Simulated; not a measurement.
# Ag3O: one candidate of a structure search, part 2 of 3

Where does this trial cell of Ag3O go when cell and atoms are let free?

DFT PBE, scalar-relativistic, plane waves, PAW.

### 4 Rough relaxation on the coarse mesh

The input, input.yaml:

```yaml
crystal:
  lattice:
    - [-2.76486447, 2.76486447, 2.76486447]
    - [2.76486447, -2.76486447, 2.76486447]
    - [2.76486447, 2.76486447, -2.76486447]
  atoms:
    - { symbol: Ag, position: [0.0, 0.5, 0.5] }
    - { symbol: Ag, position: [0.5, 0.0, 0.5] }
    - { symbol: Ag, position: [0.5, 0.5, 0.0] }
    - { symbol: O, position: [0.0, 0.0, 0.0] }
basis:
  ecutwfc: 420
kpoints:
  mp_grid: { grid: [4, 4, 4] }
hamiltonian:
  xc: pbe
scf:
  occupations: { method: gaussian, width: 0.1 }
  lower_state_search: "off"
output:
  forces: true
  stress: true
  eigenvalues: true
relax:
  adjacent_minimum: "off"
  f_tol: 0.04
  max_steps: 70
  cell: { stress_tol: 0.4 }
```

Started as:

```sh
dft run input.yaml --threads 1 --pin off --max-ram 2560MiB --backend cpu --events-out ev --progress --plain --runs-dir out
```

Output:

```text
Warning: RAYON_NUM_THREADS=1 ignored (pool sized by the plan → 1); use --threads N
Engine: dft, aarch64-unknown-linux-gnu
Pseudopotentials: kind: paw
Pseudopotential: Ag, paw, valence charge 19, recommended cutoff 420 eV (normal), Ag.paw
Pseudopotential: O, paw, valence charge 6, recommended cutoff 420 eV (normal), O.paw
Functional definition: PBE
  parameter kappa = 0.804
  parameter beta = 0.06672455060314922
  exchange = pbe_x(kappa = kappa, mu = beta*pi^2/3)
  correlation = pbe_c(beta = beta)
Crystal: 4 atoms, lattice volume = 84.544 Å³
Basis set: ecut = 420 eV, 1601 PW (Γ), exchange–correlation on 72×72×72 points (8 copies of the dense FFT grid, shifted against one another)
Bands: 38, of which v1, the nominal top of the filled ones, is band 32 counted from 1 (31 counted from 0)
Symmetry: 48 space group operations
Space group: Im-3m (ITA 229), of the structure as read, at distance tolerance 4.4e-5 Å
k-points: 8 of 64
Non-local potential: Ag, projectors of the file, l = 0: 3, l = 1: 2, l = 2: 2, l = 3: 1
Non-local potential: O, projectors of the file, l = 0: 2, l = 1: 2, l = 2: 1
PAW form: soft (Blöchl's): semilocal exchange-correlation on the pseudo side does not see the compensation charge
PAW one-centre angular grid: Ag, 590 points (default); XC on 64 Gauss nodes
PAW one-centre angular grid: O, 110 points (default); XC on 64 Gauss nodes
Initial density: superposition of atomic densities (neutral atoms: chi_scale 0, normalization atom), corrected by the library's trained network
Initial wavefunctions: pseudopotential atomic-orbital guess
Functional: x = pbe(κ = 0.804, μ = 0.2195149727645171), c = pbe(β = 0.06672455060314922)
SCF iter   1: F=—  HF=-23334.355918 eV  |F-HF|=—  |Δ(HF+E_count)|=         —  Δρ=4.52e-3  dr2=2.18e-2  ethr=1.77e-3  ⟨swp⟩=5.6  Hψ=1023  notcnv=0
preconditioner: auto → LDOS  [insulator: Δε(μ)=0.117 eV  Ē_g=8.811 eV  σ=0.100 eV  W_gap=0.56  n_scr=18 (ndim 8)  ℏωp=25.2 eV  f_vac=0.037  D(μ)=4.32/eV (n_scr^D=42)  ε∞_Penn≈9.2  β→1.0]
SCF iter   2: F=—  HF=-23334.356778 eV  |F-HF|=—  |Δ(HF+E_count)|=   8.59e-4  Δρ=2.36e-3  dr2=6.97e-3  ethr=3.46e-5  ⟨swp⟩=1.8  Hψ=444  notcnv=0
SCF iter   3: F=—  HF=-23334.356704 eV  |F-HF|=—  |Δ(HF+E_count)|=   7.37e-5  Δρ=2.16e-3  dr2=3.79e-3  ethr=1.11e-5  ⟨swp⟩=2.1  Hψ=446  notcnv=0
SCF iter   4: F=—  HF=-23334.355897 eV  |F-HF|=—  |Δ(HF+E_count)|=   8.07e-4  Δρ=3.52e-4  dr2=1.31e-4  ethr=6.01e-6  ⟨swp⟩=2.0  Hψ=423  notcnv=0
SCF iter   5: F=—  HF=-23334.355877 eV  |F-HF|=—  |Δ(HF+E_count)|=   2.01e-5  Δρ=6.74e-5  dr2=5.40e-6  ethr=2.08e-7  ⟨swp⟩=1.9  Hψ=305  notcnv=0
SCF iter   6: F=—  HF=-23334.355864 eV  |F-HF|=—  |Δ(HF+E_count)|=   1.30e-5  Δρ=2.06e-5  dr2=3.84e-7  ethr=8.58e-9  ⟨swp⟩=2.1  Hψ=411  notcnv=0
SCF iter   7: F=-23334.355864 eV  HF=-23334.355864 eV  |F-HF|=3.30e-9  |Δ(HF+E_count)|=   2.00e-7  Δρ=2.71e-6  dr2=4.87e-9  ethr=1.59e-10  ⟨swp⟩=7.5  Hψ=1259  notcnv=0
SCF 1 converged in 7 iterations: F = -23334.355864 eV  dr2 = 4.87e-9
relax step   1: F+E_penalty+E_count = -23334.35586386 eV  Δ(F+E_penalty+E_count) = +0.000e0 eV  max|allowed force component| = 3.413e-29 eV/Å  Δτ_max = 0.0000 Å  P = -8.047 GPa  Ω = 84.544 Å³  (7 SCF iters, dr2 threshold 1.00e-7 eV, accepted)
Crystal: 4 atoms, lattice volume = 72.772 Å³
Basis set: ecut = 420 eV, 1433 PW (Γ), exchange–correlation on 72×72×72 points (8 copies of the dense FFT grid, shifted against one another)
Initial density: handed on by an earlier stage of this run
Initial wavefunctions: those handed on with the density
iter 1 solved again at ethr=2.28e-4 eV; its pass at ethr=3.10e-3 eV (dr2=1.44e-1 eV) is discarded
SCF iter   1: F=—  HF=-23334.775519 eV  |F-HF|=—  |Δ(HF+E_count)|=         —  Δρ=1.22e-2  dr2=1.46e-1  ethr=2.28e-4  ⟨swp⟩=1.0  Hψ=1340  notcnv=0
preconditioner: auto → Kerker (q_TF=auto, 2.664 Å⁻¹)  [metal: Δε(μ)=0.024 eV  Ē_g=9.582 eV  σ=0.100 eV  W_gap=0.13  n_scr=18 (ndim 8)  ℏωp=27.2 eV  f_vac=0.008  D(μ)=5.17/eV (n_scr^D=54)]
SCF iter   2: F=—  HF=-23334.758518 eV  |F-HF|=—  |Δ(HF+E_count)|=   1.70e-2  Δρ=6.19e-3  dr2=4.39e-2  ethr=2.28e-4  ⟨swp⟩=1.0  Hψ=304  notcnv=0
SCF iter   3: F=—  HF=-23334.752254 eV  |F-HF|=—  |Δ(HF+E_count)|=   6.26e-3  Δρ=9.07e-4  dr2=1.25e-3  ethr=6.97e-5  ⟨swp⟩=1.2  Hψ=307  notcnv=0
SCF iter   4: F=—  HF=-23334.752105 eV  |F-HF|=—  |Δ(HF+E_count)|=   1.50e-4  Δρ=3.54e-4  dr2=1.30e-4  ethr=1.99e-6  ⟨swp⟩=2.4  Hψ=439  notcnv=0
SCF iter   5: F=—  HF=-23334.752081 eV  |F-HF|=—  |Δ(HF+E_count)|=   2.34e-5  Δρ=1.23e-4  dr2=7.19e-6  ethr=2.07e-7  ⟨swp⟩=2.0  Hψ=451  notcnv=0
SCF iter   6: F=-23334.752084 eV  HF=-23334.752084 eV  |F-HF|=1.46e-7  |Δ(HF+E_count)|=   2.78e-6  Δρ=2.29e-5  dr2=2.83e-7  ethr=6.35e-10  ⟨swp⟩=4.0  Hψ=1457  notcnv=0
SCF 2 converged in 6 iterations: F = -23334.752084 eV  dr2 = 2.83e-7
relax step   2: F+E_penalty+E_count = -23334.75208402 eV  Δ(F+E_penalty+E_count) = -3.962e-1 eV  max|allowed force component| = 3.383e-29 eV/Å  Δτ_max = 0.0000 Å  P = -1.084 GPa  Ω = 72.772 Å³  energy of the carried Pulay correction = +1.520e-2 eV  (6 SCF iters, dr2 threshold 4.00e-7 eV, accepted)
Crystal: 4 atoms, lattice volume = 71.230 Å³
iter 1 solved again at ethr=4.39e-6 eV; its pass at ethr=3.10e-3 eV (dr2=2.76e-3 eV) is discarded
SCF iter   1: F=—  HF=-23334.757603 eV  |F-HF|=—  |Δ(HF+E_count)|=         —  Δρ=1.58e-3  dr2=2.44e-3  ethr=4.39e-6  ⟨swp⟩=1.4  Hψ=1334  notcnv=0
preconditioner: auto → Kerker (q_TF=auto, 2.673 Å⁻¹)  [metal: Δε(μ)=0.062 eV  Ē_g=9.751 eV  σ=0.100 eV  W_gap=0.34  n_scr=18 (ndim 8)  ℏωp=27.5 eV  f_vac=0.005  D(μ)=4.90/eV (n_scr^D=54)]
SCF iter   2: F=—  HF=-23334.757309 eV  |F-HF|=—  |Δ(HF+E_count)|=   2.94e-4  Δρ=8.02e-4  dr2=7.52e-4  ethr=3.88e-6  ⟨swp⟩=1.0  Hψ=304  notcnv=0
SCF iter   3: F=—  HF=-23334.757180 eV  |F-HF|=—  |Δ(HF+E_count)|=   1.29e-4  Δρ=1.34e-4  dr2=2.60e-5  ethr=1.19e-6  ⟨swp⟩=1.1  Hψ=306  notcnv=0
SCF iter   4: F=—  HF=-23334.757167 eV  |F-HF|=—  |Δ(HF+E_count)|=   1.23e-5  Δρ=5.30e-5  dr2=2.82e-6  ethr=4.13e-8  ⟨swp⟩=2.5  Hψ=453  notcnv=0
iter 5 did not close the SCF: its close was put off for the readings that it lacked (scf_convergence_deferred on its scf_iter line)
SCF iter   5: F=-23334.757167 eV  HF=-23334.757167 eV  |F-HF|=4.23e-8  |Δ(HF+E_count)|=   8.45e-8  Δρ=1.65e-5  dr2=1.24e-7  ethr=4.47e-9  ⟨swp⟩=2.0  Hψ=441  notcnv=0
SCF iter   6: F=-23334.757167 eV  HF=-23334.757167 eV  |F-HF|=2.00e-9  |Δ(HF+E_count)|=   6.77e-8  Δρ=3.09e-6  dr2=5.49e-9  ethr=1.98e-10  ⟨swp⟩=2.0  Hψ=995  notcnv=0
SCF 3 converged in 6 iterations: F = -23334.757167 eV  dr2 = 5.49e-9
relax step   3: F+E_penalty+E_count = -23334.75716722 eV  Δ(F+E_penalty+E_count) = -5.083e-3 eV  max|allowed force component| = 3.137e-29 eV/Å  Δτ_max = 0.0000 Å  P = +0.513 GPa  Ω = 71.230 Å³  energy of the carried Pulay correction = +1.736e-2 eV  (6 SCF iters, dr2 threshold 4.00e-7 eV, accepted)
Crystal: 4 atoms, lattice volume = 71.719 Å³
iter 1 solved again at ethr=3.34e-7 eV; its pass at ethr=3.10e-3 eV (dr2=2.10e-4 eV) is discarded
SCF iter   1: F=—  HF=-23334.757272 eV  |F-HF|=—  |Δ(HF+E_count)|=         —  Δρ=5.08e-4  dr2=2.53e-4  ethr=3.34e-7  ⟨swp⟩=2.0  Hψ=1281  notcnv=0
preconditioner: auto → Kerker (q_TF=auto, 2.670 Å⁻¹)  [metal: Δε(μ)=0.075 eV  Ē_g=9.718 eV  σ=0.100 eV  W_gap=0.40  n_scr=18 (ndim 8)  ℏωp=27.4 eV  f_vac=0.006  D(μ)=4.78/eV (n_scr^D=54)]
SCF iter   2: F=—  HF=-23334.757241 eV  |F-HF|=—  |Δ(HF+E_count)|=   3.10e-5  Δρ=2.53e-4  dr2=7.58e-5  ethr=3.34e-7  ⟨swp⟩=1.0  Hψ=304  notcnv=0
SCF iter   3: F=—  HF=-23334.757230 eV  |F-HF|=—  |Δ(HF+E_count)|=   1.16e-5  Δρ=4.98e-5  dr2=3.42e-6  ethr=1.20e-7  ⟨swp⟩=1.1  Hψ=307  notcnv=0
iter 4 did not close the SCF: its close was put off for the readings that it lacked (scf_convergence_deferred on its scf_iter line)
SCF iter   4: F=-23334.757229 eV  HF=-23334.757229 eV  |F-HF|=1.04e-7  |Δ(HF+E_count)|=   6.58e-7  Δρ=1.81e-5  dr2=3.44e-7  ethr=5.43e-9  ⟨swp⟩=2.2  Hψ=454  notcnv=0
iter 5 did not close the SCF: its close was put off for the readings that it lacked (scf_convergence_deferred on its scf_iter line)
SCF iter   5: F=-23334.757229 eV  HF=-23334.757229 eV  |F-HF|=9.17e-9  |Δ(HF+E_count)|=   1.66e-8  Δρ=5.14e-6  dr2=1.41e-8  ethr=5.46e-10  ⟨swp⟩=2.0  Hψ=420  notcnv=0
SCF iter   6: F=-23334.757229 eV  HF=-23334.757229 eV  |F-HF|=3.46e-10  |Δ(HF+E_count)|=   1.26e-8  Δρ=9.44e-7  dr2=4.56e-10  ethr=2.24e-11  ⟨swp⟩=1.1  Hψ=793  notcnv=0
SCF 4 converged in 6 iterations: F = -23334.757229 eV  dr2 = 4.56e-10
relax step   4: F+E_penalty+E_count = -23334.75722886 eV  Δ(F+E_penalty+E_count) = -6.163e-5 eV  max|allowed force component| = 2.049e-28 eV/Å  Δτ_max = 0.0000 Å  P = -0.017 GPa  Ω = 71.719 Å³  energy of the carried Pulay correction = +1.667e-2 eV  (6 SCF iters, dr2 threshold 4.00e-7 eV, accepted)
Basis set: ecut = 420 eV, 1433 PW (Γ), exchange–correlation on 64×64×64 points (8 copies of the dense FFT grid, shifted against one another)
Initial wavefunctions: pseudopotential atomic-orbital guess (no wavefunctions were taken with the density)
iter 1 solved again at ethr=1.05e-7 eV; its pass at ethr=3.10e-3 eV (dr2=6.61e-5 eV) is discarded
SCF iter   1: F=—  HF=-23334.747217 eV  |F-HF|=—  |Δ(HF+E_count)|=         —  Δρ=6.07e-4  dr2=4.15e-5  ethr=1.05e-7  ⟨swp⟩=3.0  Hψ=1804  notcnv=0
preconditioner: auto → Kerker (q_TF=auto, 2.670 Å⁻¹)  [metal: Δε(μ)=0.072 eV  Ē_g=9.716 eV  σ=0.100 eV  W_gap=0.39  n_scr=18 (ndim 8)  ℏωp=27.4 eV  f_vac=0.005  D(μ)=4.81/eV (n_scr^D=54)]
SCF iter   2: F=—  HF=-23334.747267 eV  |F-HF|=—  |Δ(HF+E_count)|=   5.02e-5  Δρ=3.02e-4  dr2=8.88e-6  ethr=6.59e-8  ⟨swp⟩=2.0  Hψ=455  notcnv=0
SCF iter   3: F=—  HF=-23334.747251 eV  |F-HF|=—  |Δ(HF+E_count)|=   1.61e-5  Δρ=5.77e-5  dr2=7.18e-7  ethr=1.41e-8  ⟨swp⟩=2.0  Hψ=455  notcnv=0
SCF iter   4: F=—  HF=-23334.747267 eV  |F-HF|=—  |Δ(HF+E_count)|=   1.61e-5  Δρ=6.04e-6  dr2=2.85e-8  ethr=1.14e-9  ⟨swp⟩=2.0  Hψ=455  notcnv=0
iter 5 did not close the SCF: its close was put off for the readings that it lacked (scf_convergence_deferred on its scf_iter line)
SCF iter   5: F=-23334.747267 eV  HF=-23334.747267 eV  |F-HF|=8.73e-11  |Δ(HF+E_count)|=   2.23e-9  Δρ=1.53e-6  dr2=1.62e-9  ethr=4.52e-11  ⟨swp⟩=2.5  Hψ=444  notcnv=0
SCF iter   6: F=-23334.747267 eV  HF=-23334.747267 eV  |F-HF|=4.00e-11  |Δ(HF+E_count)|=  7.64e-11  Δρ=4.45e-7  dr2=2.13e-10  ethr=2.58e-12  ⟨swp⟩=2.0  Hψ=1023  notcnv=0
SCF 5 converged in 6 iterations: F = -23334.747267 eV  dr2 = 2.13e-10
relax step   5: F+E_penalty+E_count = -23334.74726711 eV  Δ(F+E_penalty+E_count) = +9.962e-3 eV  max|allowed force component| = 1.822e-28 eV/Å  Δτ_max = 0.0000 Å  P = -0.173 GPa  Ω = 71.719 Å³  stress off target by 1.73e-1 GPa  SCF on the basis re-selected at this cell (its energy is not comparable with the rows above)  (6 SCF iters)
basis re-selected at this cell: Δ(F+E_penalty+E_count) = +9.962e-3 eV, ΔP = -0.157 GPa vs the last step (what re-selecting the basis moved, of the pressure what is left beyond the Pulay correction that the steps carried, after the strain that the cell walked since its last selection, with what the two solves' SCF thresholds leave and, on support functions, any second-order correction that the steps lacked; it is no measure of the basis error at this ecutwfc). The dense FFT grid was sized anew with the basis: this SCF ran on 32×32×32 points, the steps before it on 36×36×36, so part of this shift can come from that change (see relax.cell in the input reference). This SCF's stress stands 1.73e-1 GPa from its target on what of the cell is left free (relax.cell.stress_tol is 4.00e-1 GPa) and its largest allowed force component is 1.82e-28 eV/Å (relax.f_tol is 4.00e-2 eV/Å): within both
SCF converged after 6 iterations
Free energy (F): -23334.747267 eV
Harris-Foulkes:  -23334.747267 eV  (|F-HF|=4.00e-11)
Internal energy: -23334.723248 eV  (E = F + TS)
E sigma→0 (E₀):  -23334.735258 eV
Entropy (-TS):   -0.024019 eV (-6.005 meV/atom)
Fermi energy:    11.952459 eV
--- Per-component energies (eV) ---
  E_band       = -960.283668
  E_kinetic    = 1751.454602
  E_local      = -8318.298722  (includes V_loc(G=0)·N_el)
  E_nonlocal   = 292.232631
  E_hartree    = 3690.755258
  E_xc         = -624.014637
  E_vxc        = -792.764766  (∫ρ·V_xc dr)
  E_paw        = -11866.246332  (= ΣΔE_a)
  E_vpaw       = -1274.422478  (= ΣTr[D̂ρ^β])
  E_aug_tail   = 0.003215  (compensation charges beyond the density's cutoff)
  E_ewald      = -8260.609262
  E_smearing   = -0.024019  (= −TS)
  E_closure    = 0.000000  (closes the sum)
  Σ components = -23334.747267   (vs F -23334.747267, Δ=0.00e0)
--- Forces (eV/Å), atoms counted from 1 ---
  atom   1  Ag     0.00000000     0.00000000     0.00000000
  atom   2  Ag    -0.00000000     0.00000000     0.00000000
  atom   3  Ag    -0.00000000     0.00000000     0.00000000
  atom   4  O      0.00000000    -0.00000000    -0.00000000
  max |Σ_I F_I| component: 6.24e-28 eV/Å
--- Stress (GPa, compression-positive) ---
       -0.173301       0.000000       0.000000
        0.000000      -0.173301       0.000000
       -0.000000       0.000000      -0.173301
  P = ⅓ Tr σ = -0.1733 GPa (-1.733 kbar)
--- Band table (eV; the first three rows and the last of 8) ---
  k-point 0: bands = ["-79.6398", "-79.6043", "-79.6043", "-43.3195", "-43.3195", "-43.3195", "-43.0624", "-43.0624", "-43.0624", "-42.9645", "-42.9645", "-42.9645", "-4.8004", "6.0326", "6.0326", "6.0721", "6.4321", "6.4321", "6.4321", "8.5860", "8.5860", "8.5860", "8.9426", "9.0537", "9.0537", "9.1441", "9.1441", "9.1441", "9.6496", "9.6496", "9.6496", "10.3534", "16.5256", "16.5256", "16.5256", "20.5851", "20.5851", "21.4827"]
  k-point 1: bands = ["-79.6353", "-79.6088", "-79.6043", "-43.3197", "-43.2824", "-43.2816", "-43.1002", "-43.0994", "-43.0611", "-42.9664", "-42.9657", "-42.9647", "-4.7599", "6.0799", "6.4394", "6.5205", "6.5425", "6.7394", "6.8109", "8.0229", "8.0911", "8.3680", "8.3836", "8.5146", "8.7351", "8.9877", "8.9913", "9.0307", "9.5326", "9.8419", "10.6406", "10.9029", "13.9962", "15.9724", "16.8703", "19.7504", "20.5234", "20.9141"]
  k-point 2: bands = ["-79.6279", "-79.6162", "-79.6044", "-43.3198", "-43.1930", "-43.1908", "-43.1906", "-43.1897", "-43.0598", "-42.9680", "-42.9670", "-42.9646", "-4.7194", "6.1189", "6.6764", "6.9294", "7.2993", "7.3233", "7.5453", "7.7245", "7.8399", "7.8589", "7.8611", "8.0869", "8.1652", "8.8372", "8.8417", "8.8780", "8.9827", "9.9934", "10.8042", "11.1554", "13.0848", "15.5402", "17.3152", "18.5968", "20.1682", "20.7699"]
  k-point 7: bands = ["-79.6278", "-79.6278", "-79.5928", "-43.3211", "-43.3211", "-43.3211", "-43.0596", "-43.0596", "-43.0596", "-42.9659", "-42.9659", "-42.9659", "-4.7461", "6.0045", "6.3081", "6.3081", "6.9076", "6.9076", "6.9076", "8.3670", "8.3670", "8.3670", "8.6930", "8.9744", "8.9744", "8.9744", "9.1770", "9.1770", "9.1770", "9.3438", "9.3438", "13.7459", "13.7459", "14.4336", "14.4336", "14.4336", "20.3542", "23.6558"]
--- Relaxed structure (4 steps of the walk, 4 accepted, 1 SCFs on fresh bases) ---
  F+E_penalty+E_count = -23334.74726711 eV   max|allowed force component| = 1.822e-28 eV/Å   (the final SCF, on the basis selected at the relaxed cell)
  cell:  # Å, volume = 71.7187 Å³
    - [-2.6173241464107373, 2.6173241464107373, 2.6173241464107373]
    - [2.6173241464107373, -2.6173241464107373, 2.6173241464107373]
    - [2.6173241464107373, 2.6173241464107373, -2.6173241464107373]
  atoms:
    - { symbol: Ag, position: [-2.252335103945542e-34, 0.5000000000000001, 0.5000000000000001] }
    - { symbol: Ag, position: [0.5000000000000001, 1.0611240386790239e-34, 0.5000000000000001] }
    - { symbol: Ag, position: [0.5000000000000001, 0.5000000000000001, -3.3182412107881695e-34] }
    - { symbol: O, position: [-3.423910264454122e-36, 6.303622869880974e-36, 2.8797126053666337e-36] }
```

Wall time 7.5 s (1 thread of Arm Neoverse V2, shared host); peak memory 0.33 GiB.

Relaxation path:

| step | E - E(step 1) (eV/cell) | largest force component (eV/Å) | pressure (GPa) | volume (Å³) |
| --- | --- | --- | --- | --- |
| 1 | 0.0000 | 0.0000 | -8.05 | 84.54 |
| 2 | -0.3962 | 0.0000 | -1.08 | 72.77 |
| 3 | -0.4013 | 0.0000 | 0.51 | 71.23 |
| 4 | -0.4014 | 0.0000 | -0.02 | 71.72 |
| 5 | -0.3914 | 0.0000 | -0.17 | 71.72 |

Step 1 is the start. Step 5 repeats the geometry before it on a plane-wave basis chosen anew for that cell, so its energy need not be comparable with the rows above.

Lengths and angles in the start's conventional setting:

|  | before | after | change |
| --- | --- | --- | --- |
| a (Å) | 5.530 | 5.235 | -5.3 % |
| b (Å) | 5.530 | 5.235 | -5.3 % |
| c (Å) | 5.530 | 5.235 | -5.3 % |
| volume (Å³/atom) | 21.14 | 17.93 | -15.2 % |
| shortest distance (Å) | 2.765 | 2.617 | -5.3 % |
| space group (0.01 Å) | Im-3m | Im-3m | same |

The run keeps the 48 symmetry operations of the start, so it could not have lowered the symmetry.

(Continued in part 3 of 3.)
